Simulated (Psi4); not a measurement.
**CH2InN (SMILES N#[C][InH2]): HF/def2-SVP (core potential, sweep point 2)**

Aim: the vertical ionisation energy of CH2InN at HF/def2-SVP (core potential, sweep point 2), from 2 runs. 

Program for the calculation: Psi4 1.11.

## (1) The structure to begin with

CH2InN has 5 atoms, charge 0, and is taken as a singlet. As SMILES, `N#[C][InH2]`. Geometry: relaxed at PBE0-D4/def2-TZVP.

Bond lengths: N1–C2 1.154 Å, C2–In3 2.136 Å, In3–H4 1.704 Å, In3–H5 1.704 Å. Angles: N1–C2–In3 180.0°, C2–In3–H4 114.3°, C2–In3–H5 114.4°, H4–In3–H5 131.3°.

## (2) A single-point energy at HF/def2-SVP (core potential, sweep point 2)

The input, job.inp:

```
memory 1600 mb

molecule system {
  0 1
  N      0.144900    -1.912500     1.592000
  C      0.082200    -1.031400     0.848900
  In    -0.033600     0.599300    -0.526000
  H     -1.022800     0.306000    -1.881900
  H      0.879300     1.965100    -0.074400
  symmetry c1
}

set {
  basis def2-SVP
  puream true
  scf_type pk
}

energy('hf')
```

On the command line:

```sh
psi4 -i job.inp -o job.out -n 1
```

job.out:

```text
[...]
    !!!  WARNING: ECP capability is in beta. Please check occupations closely.  !!!
[...]
  Running in c1 symmetry.
[...]
  Nuclear repulsion =   91.016401269210164
[...]
  Multiplicity = 1
[...]
  Nalpha       = 18
  Nbeta        = 18
[...]
    Number of basis functions: 64
[...]
   @RHF iter   1:  -282.54231659727100   -1.95289e+00   4.09487e-03 ADIIS/DIIS
[...]
   @RHF iter   9:  -282.58246751019158   -1.04875e-07   6.84362e-07 DIIS
[...]
    Orbital Energies [Eh]
    ---------------------
    Doubly Occupied:
       1A    -15.563074     2A    -11.240776     3A     -5.427956
       4A     -3.689112     5A     -3.681458     6A     -3.678884
       7A     -1.187108     8A     -1.077843     9A     -1.071047
      10A     -1.069505    11A     -1.067497    12A     -1.064841
      13A     -0.659337    14A     -0.556135    15A     -0.482314
      16A     -0.473045    17A     -0.461677    18A     -0.436381
[...]
  @RHF Final Energy:  -282.58246751019158
   => Energetics <=
    Nuclear Repulsion Energy =             91.0164012692101636
    One-Electron Energy =                -641.4217792585673124
    Two-Electron Energy =                 267.8229104791655573
    Total Energy =                       -282.5824675101915773
[...]
 Multipole Moments:
 ------------------------------------------------------------------------------------
     Multipole            Electronic (a.u.)      Nuclear  (a.u.)        Total (a.u.)
 ------------------------------------------------------------------------------------
 L = 1.  Multiply by 2.5417464519 to convert [e a0] to [Debye]
 Dipole X            :         -1.8117297            1.7154038           -0.0963260
 Dipole Y            :         25.5040009          -24.1470439            1.3569571
 Dipole Z            :        -21.5047215           20.3605645           -1.1441570
 Magnitude           :                                                    1.7775563
[...]
```

It took 2.4 s on 1 thread of Intel Xeon Platinum 8488C (Sapphire Rapids), shared host; peak memory 0.22 GiB.

## (3) The doublet cation, same level

The input, job.in:

```
memory 1600 mb

molecule m {
  1 2
  N      0.144900    -1.912500     1.592000
  C      0.082200    -1.031400     0.848900
  In    -0.033600     0.599300    -0.526000
  H     -1.022800     0.306000    -1.881900
  H      0.879300     1.965100    -0.074400
  symmetry c1
}

set {
  reference uhf
  puream true
  scf_type pk
  maxiter 150
}

E, wfn = energy('scf/def2-SVP', return_wfn=True)
print_variables()
```

On the command line:

```sh
psi4 -i job.in -o job.out -n 1
```

job.out:

```text
[...]
    !!!  WARNING: ECP capability is in beta. Please check occupations closely.  !!!
[...]
  Running in c1 symmetry.
[...]
  Nuclear repulsion =   91.016401269210164
[...]
  Multiplicity = 2
[...]
  Nalpha       = 18
  Nbeta        = 17
[...]
    Number of basis functions: 64
[...]
   @UHF iter   1:  -282.09488463772931   -1.50546e+00   4.70102e-03 ADIIS/DIIS
[...]
   @UHF iter  18:  -282.18066140134573   -6.35182e-08   8.37542e-07 DIIS
[...]
   @S^2 Observed:                9.662690413E-01
[...]
    Orbital Energies [Eh]
    ---------------------
    Alpha Occupied:
       1A    -15.765510     2A    -11.424503     3A     -5.696120
       4A     -3.957025     5A     -3.952566     6A     -3.946328
       7A     -1.390538     8A     -1.353611     9A     -1.341318
      10A     -1.338775    11A     -1.334041    12A     -1.330264
      13A     -0.914169    14A     -0.818660    15A     -0.789299
      16A     -0.705994    17A     -0.663006    18A     -0.656629
    Alpha Virtual:
      19A     -0.200206    20A     -0.135312    21A     -0.076129
      22A     -0.067240    23A      0.009278    24A      0.014827
      25A      0.022969    26A      0.091167    27A      0.103896
[...]
  @UHF Final Energy:  -282.18066140134573
   => Energetics <=
    Nuclear Repulsion Energy =             91.0164012692101636
    One-Electron Energy =                -632.7245129656648714
    Two-Electron Energy =                 259.5274502951089630
    Total Energy =                       -282.1806614013457306
  UHF NO Occupations:
  HONO-2 :   16  A 1.9686657
  HONO-1 :   17  A 1.9405435
[...]
 Multipole Moments:
 ------------------------------------------------------------------------------------
     Multipole            Electronic (a.u.)      Nuclear  (a.u.)        Total (a.u.)
 ------------------------------------------------------------------------------------
 L = 1.  Multiply by 2.5417464519 to convert [e a0] to [Debye]
 Dipole X            :         -1.8587047            1.7154038           -0.1433009
 Dipole Y            :         26.1602141          -24.1470439            2.0131702
 Dipole Z            :        -22.0584985           20.3605645           -1.6979341
 Magnitude           :                                                    2.6374930
[...]
```

It took 2.5 s on 1 thread of Intel Xeon Platinum 8488C (Sapphire Rapids), shared host; peak memory 0.22 GiB.

## (4) Results

At HF/def2-SVP (core potential, sweep point 2):

| quantity | value |
| --- | --- |
| singlet CH2InN: total energy | -282.58247 Eh |
| singlet CH2InN: dipole moment | 4.52 D |
| singlet CH2InN: HOMO energy | -11.87 eV |
| singlet CH2InN: LUMO energy | 0.05 eV |
| singlet CH2InN: HOMO–LUMO gap | 11.92 eV |
| doublet cation: total energy | -282.18066 Eh |
| doublet cation: HOMO energy (highest over α and β) | -17.01 eV |
| doublet cation: LUMO energy (lowest over α and β) | -9.96 eV |
| doublet cation: ⟨S²⟩ | 0.966 |
| vertical ionisation energy (to the doublet cation) | 10.934 eV |

Removing an electron at fixed nuclei costs 10.93 eV (1055 kJ/mol). −ε(HOMO) before ionisation, 11.87 eV, is 0.94 eV above this ionisation energy. ⟨S²⟩ (doublet cation) is 0.97 where a pure doublet has 0.75: the reference is spin-contaminated.
